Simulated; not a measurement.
# Ga2P2Pt: the cost of one run

Method: DFT PBEsol, scalar-relativistic, plane waves, PAW.

7 further runs of the same task are left out: 2 that didn't finish, 5 set aside as unsound or not needed.

## Step 1: The starting structure

The structure is cubic, space group F-43m (No. 216). The conventional cell has a = 5.439 Å, b = 5.439 Å, c = 5.439 Å, α = 90.00°, β = 90.00°, γ = 90.00°. Ga (site symmetry -43m) has 4 P at 2.36 Å in its first shell of neighbours. Around P (site symmetry -43m) lie 4 Ga at 2.36 Å.

Coordinates:

```
Ga P
1.0
     0.00000    2.71944    2.71944
     2.71944    0.00000    2.71944
     2.71944    2.71944    0.00000
Ga P
1 1
Cartesian
  0.0000 0.0000 0.0000
  4.0792 4.0792 4.0792
```

It is the result of an earlier relaxation at this level (volume 20.11 Å³/atom; gap on the mesh: 1.50 eV).

## Step 3: Setting up the map

Atoms count from 1 in the order of the input.

Pt is moved over the surface cell; relaxed at each place: the height of the adsorbate's atoms; substrate rigid; the origin of the map has the adsorbate above Ga4.

- position of Pt5 along the first surface vector, from above Ga4: 6 values from 0.000 to 0.833, periodic
- position of Pt5 along the second surface vector, from above Ga4: 6 values from 0.000 to 0.833, periodic

Relaxed at each point: the height of the adsorbate's atoms; substrate rigid. Points are written as (first, second).

The two vectors of the plane (Å): (3.846, 0.000, 0.000); (-1.923, 3.331, 0.000).

(The set-up runs are not shown.)

## Step 4: The run at (0/6, 0/6) of the map's two axes

Contents of input.yaml:

```yaml
crystal:
  lattice:
    - [3.8458659577, 0.0, 0.0]
    - [-1.9229329788, 3.3306176189, 0.0]
    - [0.0, 0.0, 19.3887359892]
  atoms:
    - { symbol: P, position: [0.0, 0.0, 0.2063053518] }
    - { symbol: Ga, position: [0.3333333333, 0.6666666667, 0.2467945359] }
    - { symbol: P, position: [0.3333333333, 0.6666666667, 0.3784719858] }
    - { symbol: Ga, position: [0.6666666667, 0.3333333333, 0.4068721135] }
    - { symbol: Pt, position: [0.6666666667, 0.3333333333, 0.5399390654], spin: 2.0 }
basis:
  ecutwfc: 420
kpoints:
  mp_grid: { grid: [9, 9, 1] }
hamiltonian:
  xc: pbesol
  pseudopotentials: { kind: paw, paw: { folder: soft_1 } }
scf:
  occupations: { method: gaussian, width: 0.05 }
output:
  forces: true
  eigenvalues: true
  populations: true
magnetization:
  spin_polarized: true
relax:
  adjacent_minimum: "off"
  f_tol: 0.025
  max_steps: 16
  constraints: [{ sites: [0, 1, 2, 3] }, { sites: [4], fix: xy }]
efield:
  axis: 3
  dipole_correction: true
  ramp_width: 0.04
```

Run with:

```
> dft run input.yaml --threads 2 --pin off --max-ram 6144MiB --backend cpu --events-out ev --progress --plain --runs-dir out
```

**Question.** How long does this run take on 2 threads of Arm Neoverse V2, shared host, and how much memory does it need?

About 53 s, with a peak of 0.57 GiB.
